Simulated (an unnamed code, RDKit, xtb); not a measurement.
# Isomers of C5H11FO, a sample narrowed down, part 2 of 2

Which of a sample of isomers of C5H11FO is the most stable in the gas at 298.15 K, and what are its properties? The sample is small against all isomers, and the most stable one of this formula need not be in it.

xtb, the unnamed code and PySCF; isolated molecules.

## 7. Vibrations and thermal terms

The lowest few in one piece go on as finalists (c624b drops out). In this search the thermal terms come from GFN2-xTB at its own nearest minimum. The first, c552a:

Contents of start.xyz:

```xyz
18
c552a
C      0.343544     3.368596     1.310219
C      0.137234     2.754171    -0.060327
C     -0.837448     0.738949    -0.944377
C     -0.010179     0.761934    -2.224744
C     -1.176975    -0.659596    -0.464087
F     -2.048699     1.387113    -1.242515
O     -0.240806     1.394673     0.122288
H     -0.590453     3.335256     1.891340
H      1.114465     2.815968     1.869264
H      0.664315     4.418016     1.218282
H      1.068794     2.817677    -0.654058
H     -0.652783     3.291209    -0.612202
H     -0.513946     0.176560    -3.006664
H      0.108653     1.789580    -2.595056
H      0.984917     0.330794    -2.040922
H     -1.785980    -0.582590     0.447209
H     -0.257761    -1.215093    -0.229831
H     -1.742843    -1.200448    -1.235274
```

On the command line:

```console
$ xtb start.xyz --gfn 2 --ohess tight
```

Log, shortened:

```text
* xtb version 6.7.1
[...]
          :  # basis functions                  39          :
[...]
          :  # electrons                        44          :
[...]
          :  Hamiltonian                  GFN2-xTB          :
[...]
          :  net charge                          0          :
          :  unpaired electrons                  0          :
[...]
   *** convergence criteria satisfied after 10 iterations ***
[...]
   *** GEOMETRY OPTIMIZATION CONVERGED AFTER 10 ITERATIONS ***
[...]
   *** convergence criteria satisfied after 3 iterations ***
[...]
         ::                     SUMMARY                     ::
         :::::::::::::::::::::::::::::::::::::::::::::::::::::
         :: total energy             -25.126431450013 Eh    ::
         :: gradient norm              0.000127956118 Eh/a0 ::
         :: HOMO-LUMO gap             11.247344096847 eV    ::
         ::.................................................::
         :: SCC energy               -25.378407830586 Eh    ::
         :: -> isotropic ES            0.039485170261 Eh    ::
         :: -> anisotropic ES          0.002136020274 Eh    ::
         :: -> anisotropic XC          0.002179079826 Eh    ::
         :: -> dispersion             -0.009796429456 Eh    ::
         :: repulsion energy           0.251976380573 Eh    ::
         :: add. restraining           0.000000000000 Eh    ::
         :: total charge               0.000000000000 e     ::
         :::::::::::::::::::::::::::::::::::::::::::::::::::::
[...]
        22        2.0000           -0.4132568             -11.2453 (HOMO)
        23                          0.0000755               0.0021 (LUMO)
[...]
molecular dipole:
                 x           y           z       tot (Debye)
 q only:        0.711      -0.157      -0.050
   full:        0.789      -0.129      -0.211       2.101
molecular quadrupole (traceless):
[...]
          | TOTAL ENERGY              -25.126431450013 Eh   |
          | TOTAL ENTHALPY            -24.963623176983 Eh   |
          | TOTAL FREE ENERGY         -25.007088661984 Eh   |
          | GRADIENT NORM               0.000127953392 Eh/α |
[...]
```

## 8. Thermal terms of the finalists

As xtb prints them, at 298.15 K, with its own treatment of low modes:

```csv
label,SMILES,spin,lowest mode (cm⁻¹),zero-point (kcal/mol),G − E (kcal/mol)
c552a,CCOC(C)(C)F,singlet,63,95.8,74.9
c094a,CC(C)O[C@H](C)F,singlet,35,96.1,75.2
c136c,C[C@@H](O)C[C@@H](C)F,singlet,56,96.9,76.3
c151d,CCCO[C@H](C)F,singlet,35,96.6,75.7
c729b,C[C@H](O)CCCF,singlet,84,97.4,77.0
```

## 9. Energies at the top level

Single points at CCSD(T)/def2-SVP + MP2/def2-TZVPP - MP2/def2-SVP on the refined geometries decide the order.

c552a, CCSD(T)/def2-SVP:

Contents of input.yaml:

```yaml
crystal:
  periodic: [false, false, false]
  atoms:
    - symbol: C
      position_ang: [0.343544, 3.368596, 1.310219]
    - symbol: C
      position_ang: [0.137234, 2.754171, -0.060327]
    - symbol: C
      position_ang: [-0.837448, 0.738949, -0.944377]
    - symbol: C
      position_ang: [-0.010179, 0.761934, -2.224744]
    - symbol: C
      position_ang: [-1.176975, -0.659596, -0.464087]
    - symbol: F
      position_ang: [-2.048699, 1.387113, -1.242515]
    - symbol: O
      position_ang: [-0.240806, 1.394673, 0.122288]
    - symbol: H
      position_ang: [-0.590453, 3.335256, 1.891340]
    - symbol: H
      position_ang: [1.114465, 2.815968, 1.869264]
    - symbol: H
      position_ang: [0.664315, 4.418016, 1.218282]
    - symbol: H
      position_ang: [1.068794, 2.817677, -0.654058]
    - symbol: H
      position_ang: [-0.652783, 3.291209, -0.612202]
    - symbol: H
      position_ang: [-0.513946, 0.176560, -3.006664]
    - symbol: H
      position_ang: [0.108653, 1.789580, -2.595056]
    - symbol: H
      position_ang: [0.984917, 0.330794, -2.040922]
    - symbol: H
      position_ang: [-1.785980, -0.582590, 0.447209]
    - symbol: H
      position_ang: [-0.257761, -1.215093, -0.229831]
    - symbol: H
      position_ang: [-1.742843, -1.200448, -1.235274]
basis:
  gaussian:
    orbitals: def2-SVP
correlation:
  method: ccsd_t
  frozen_orbitals: {H: 0, F: 1, O: 1, C: 1}
```

On the command line:

```console
$ dft run input.yaml --threads 4 --pin off --max-ram 7830MiB --events-out events.jsonl --progress --plain --runs-dir runs
```

Log, shortened:

```text
Warning: RAYON_NUM_THREADS=4 ignored (pool sized by the plan → 4); use --threads N
Functional definition: HF
  name "HF"
[...]
1562 factors; integrals over basis functions are off by at most 1.5e-3 eV
[...]
mean field -10062.06558194 eV, -369.7740898233 hartree, gradient 1.4e-6 eV, S^2 0.000000; 0 other end points of the search recorded, 0 dependent functions left out
7 core orbitals not correlated: weight in the atoms' cores, before any rotation towards them, 1.000 or more for the frozen orbitals, at most 0.000 for the correlated occupied ones
reference -10062.06558194 eV, -369.7740898233 hartree; 22, 22 occupied and 124, 124 virtual orbitals, 1562 factors
second order -29.43774288 eV of doubles, -0.00000000 eV of singles
cycle   1  -30.55727526 eV  change    -1.1e0 eV  update   1.1e-1
[...]
cycle   8  -31.44647790 eV  change    4.8e-5 eV  update   4.8e-5
perturbative correction -0.84584392 eV, -0.0310841906 hartree
Total energy: -10094.35790376 eV, -370.9608107615 hartree
```

Wall time 40 s (4 threads of Arm Neoverse V2, shared host); peak memory 1.6 GiB.

## 10. c552a at MP2/def2-TZVPP

Contents of input.yaml:

```yaml
crystal:
  periodic: [false, false, false]
  atoms:
    - {symbol: C, position_ang: [0.343544, 3.368596, 1.310219]}
    - {symbol: C, position_ang: [0.137234, 2.754171, -0.060327]}
    - {symbol: C, position_ang: [-0.837448, 0.738949, -0.944377]}
    - {symbol: C, position_ang: [-0.010179, 0.761934, -2.224744]}
    - {symbol: C, position_ang: [-1.176975, -0.659596, -0.464087]}
    - {symbol: F, position_ang: [-2.048699, 1.387113, -1.242515]}
    - {symbol: O, position_ang: [-0.240806, 1.394673, 0.122288]}
    - {symbol: H, position_ang: [-0.590453, 3.335256, 1.891340]}
    - {symbol: H, position_ang: [1.114465, 2.815968, 1.869264]}
    - {symbol: H, position_ang: [0.664315, 4.418016, 1.218282]}
    - {symbol: H, position_ang: [1.068794, 2.817677, -0.654058]}
    - {symbol: H, position_ang: [-0.652783, 3.291209, -0.612202]}
    - {symbol: H, position_ang: [-0.513946, 0.176560, -3.006664]}
    - {symbol: H, position_ang: [0.108653, 1.789580, -2.595056]}
    - {symbol: H, position_ang: [0.984917, 0.330794, -2.040922]}
    - {symbol: H, position_ang: [-1.785980, -0.582590, 0.447209]}
    - {symbol: H, position_ang: [-0.257761, -1.215093, -0.229831]}
    - {symbol: H, position_ang: [-1.742843, -1.200448, -1.235274]}
basis:
  gaussian:
    orbitals: def2-TZVPP
correlation:
  method: mp2
  frozen_orbitals: {H: 0, F: 1, O: 1, C: 1}
```

On the command line:

```console
$ dft run input.yaml --threads 4 --pin off --max-ram 7830MiB --events-out events.jsonl --progress --plain --runs-dir runs
```

Log:

```text
Warning: RAYON_NUM_THREADS=4 ignored (pool sized by the plan → 4); use --threads N
Functional definition: HF
  name "HF"
  exchange = exact_x
  correlation = 0
2207 factors; integrals over basis functions are off by at most 1.1e-3 eV
mean field evaluation 1: about -10068.0856 eV, gradient 4.6e1 eV
mean field evaluation 2: about -10068.4298 eV, gradient 4.7e1 eV
mean field evaluation 4: about -10073.6489 eV, gradient 5.3e0 eV
mean field evaluation 8: about -10073.7304 eV, gradient 2.8e-1 eV
mean field -10073.73064064 eV, -370.2027728235 hartree, gradient 5.8e-6 eV, S^2 0.000000; 0 other end points of the search recorded, 0 dependent functions left out
7 core orbitals not correlated: weight in the atoms' cores, before any rotation towards them, 1.000 or more for the frozen orbitals, at most 0.000 for the correlated occupied ones
reference -10073.73064064 eV, -370.2027728235 hartree; 22, 22 occupied and 342, 342 virtual orbitals, 2207 factors
second order -36.92974750 eV of doubles, -0.00000000 eV of singles
Total energy: -10110.66038814 eV, -371.5599160123 hartree
```

Wall time 8.7 s (4 threads of Arm Neoverse V2, shared host); peak memory 1.4 GiB.

## 11. c094a at CCSD(T)/def2-SVP

Contents of input.yaml:

```yaml
crystal:
  periodic: [false, false, false]
  atoms:
    - symbol: C
      position_ang: [-0.528649, -2.302062, 0.600886]
    - symbol: C
      position_ang: [0.261375, -1.039174, 0.909951]
    - symbol: C
      position_ang: [1.727752, -1.142525, 0.501461]
    - symbol: C
      position_ang: [-0.350653, 1.274692, 0.795629]
    - symbol: C
      position_ang: [-1.292611, 2.200810, 0.064668]
    - symbol: F
      position_ang: [0.940271, 1.812608, 0.728379]
    - symbol: O
      position_ang: [-0.387055, 0.034758, 0.213075]
    - symbol: H
      position_ang: [-0.518181, -2.497836, -0.482980]
    - symbol: H
      position_ang: [-1.576059, -2.193988, 0.919857]
    - symbol: H
      position_ang: [-0.090860, -3.171387, 1.114928]
    - symbol: H
      position_ang: [0.201527, -0.828820, 1.996455]
    - symbol: H
      position_ang: [2.214445, -1.983306, 1.020788]
    - symbol: H
      position_ang: [2.264523, -0.215872, 0.742783]
    - symbol: H
      position_ang: [1.803696, -1.312897, -0.584176]
    - symbol: H
      position_ang: [-0.578103, 1.209611, 1.879729]
    - symbol: H
      position_ang: [-1.228912, 3.214933, 0.483463]
    - symbol: H
      position_ang: [-1.013765, 2.230687, -0.998776]
    - symbol: H
      position_ang: [-2.326031, 1.835569, 0.150854]
basis:
  gaussian:
    orbitals: def2-SVP
correlation:
  method: ccsd_t
  frozen_orbitals: {H: 0, F: 1, O: 1, C: 1}
```

On the command line:

```console
$ dft run input.yaml --threads 4 --pin off --max-ram 7830MiB --events-out events.jsonl --progress --plain --runs-dir runs
```

Log, shortened:

```text
Warning: RAYON_NUM_THREADS=4 ignored (pool sized by the plan → 4); use --threads N
Functional definition: HF
  name "HF"
[...]
1562 factors; integrals over basis functions are off by at most 1.4e-3 eV
[...]
mean field -10062.04349196 eV, -369.7732780316 hartree, gradient 1.6e-6 eV, S^2 0.000000; 0 other end points of the search recorded, 0 dependent functions left out
7 core orbitals not correlated: weight in the atoms' cores, before any rotation towards them, 1.000 or more for the frozen orbitals, at most 0.000 for the correlated occupied ones
reference -10062.04349196 eV, -369.7732780316 hartree; 22, 22 occupied and 124, 124 virtual orbitals, 1562 factors
second order -29.43747578 eV of doubles, -0.00000000 eV of singles
cycle   1  -30.55146962 eV  change    -1.1e0 eV  update   1.1e-1
[...]
cycle   9  -31.44198107 eV  change   -5.0e-6 eV  update   1.6e-5
perturbative correction -0.84517138 eV, -0.0310594754 hartree
Total energy: -10094.33064442 eV, -370.9598089992 hartree
```

It took 37 s on 4 threads of Arm Neoverse V2, shared host; peak memory 1.6 GiB.

## 12. Free energies and the winner

Energies in kcal/mol from c552a; G adds the thermal terms to the CCSD(T)/def2-SVP + MP2/def2-TZVPP - MP2/def2-SVP energy. The columns left of the relaxed level are at the tight-binding geometries.

```csv
label,SMILES,spin,GFN2-xTB,HF/STO-3G,r2SCAN-D4/def2-SVP,B3LYP-D3(BJ)/def2-SVP,HF/def2-SVP,MP2/def2-SVP,CCSD(T)/def2-SVP + MP2/def2-TZVPP - MP2/def2-SVP,G,share at equilibrium,T1
c552a,CCOC(C)(C)F,singlet,0.0,0.0,0.0,0.0,0.0,0.0,0.0,0.0,86.2 %,0.010
c094a,CC(C)O[C@H](C)F,singlet,0.2,1.8,0.8,0.3,0.5,0.5,0.8,1.2,12.0 %,0.010
c136c,C[C@@H](O)C[C@@H](C)F,singlet,4.5,10.1,3.6,2.4,4.4,1.5,0.9,2.3,1.7 %,0.009
c151d,CCCO[C@H](C)F,singlet,2.7,3.3,4.1,2.8,3.3,3.7,4.3,5.1,< 0.1 %,0.010
c729b,C[C@H](O)CCCF,singlet,7.2,13.6,7.8,5.3,8.5,5.0,5.1,7.2,< 0.1 %,0.009
```

Lowest found: c552a, `CCOC(C)(C)F`, a singlet. Some bond lengths: C1–C2 1.516 Å, C3–C4 1.525 Å, C3–C5 1.517 Å, C3–F6 1.406 Å, C2–O7 1.423 Å, C3–O7 1.387 Å, C1–H8 1.101 Å, C1–H9 1.101 Å, C1–H10 1.101 Å, C2–H11 1.107 Å, C2–H12 1.103 Å, C4–H13 1.099 Å, C4–H14 1.099 Å, C4–H15 1.100 Å, C5–H16 1.099 Å, C5–H17 1.099 Å. Some angles: C1–C2–O7 107.9°, C4–C3–C5 113.7°, C4–C3–F6 106.4°, C4–C3–O7 113.9°, C5–C3–F6 107.4°, C5–C3–O7 106.8°, F6–C3–O7 108.4°, C2–O7–C3 117.9°, C1–C2–H11 110.3°, C1–C2–H12 110.6°.

```xyz
18

C     0.3435    3.3686    1.3102
C     0.1372    2.7542   -0.0603
C    -0.8374    0.7389   -0.9444
C    -0.0102    0.7619   -2.2247
C    -1.1770   -0.6596   -0.4641
F    -2.0487    1.3871   -1.2425
O    -0.2408    1.3947    0.1223
H    -0.5905    3.3353    1.8913
H     1.1145    2.8160    1.8693
H     0.6643    4.4180    1.2183
H     1.0688    2.8177   -0.6541
H    -0.6528    3.2912   -0.6122
H    -0.5139    0.1766   -3.0067
H     0.1087    1.7896   -2.5951
H     0.9849    0.3308   -2.0409
H    -1.7860   -0.5826    0.4472
H    -0.2578   -1.2151   -0.2298
H    -1.7428   -1.2004   -1.2353
```

## 13. What came out

What follows sums up all 2 parts.

```
                                 quantity                                                                     value
                   lowest structure found                                                      CCOC(C)(C)F, singlet
                            next finalist                        CC(C)O[C@H](C)F, singlet, 1.2 kcal/mol higher in G
share at equilibrium, among the finalists                                                                    86.2 %
                                   funnel  52 starts, 52 minima at GFN2-xTB, 18 screening runs, 6 relaxed, 5 ranked
```

What this shows: The lowest structure found is `CCOC(C)(C)F`. Its margin of 1.2 kcal/mol is inside the likely error of CCSD(T)/def2-SVP + MP2/def2-TZVPP - MP2/def2-SVP with harmonic terms (about 1.5 kcal/mol), so the order of the first two is not settled. GFN2-xTB, HF/STO-3G, r2SCAN-D4/def2-SVP, B3LYP-D3(BJ)/def2-SVP, HF/def2-SVP and MP2/def2-SVP already put its bonding pattern lowest among the structures in one piece. 36 minima inside the window were never screened. Lowest found is not proven lowest: the search is finite, and each finalist counts with one conformer. Only 14 drawn patterns were tried, so whole families of isomers are missing, and the result ranks this sample alone.
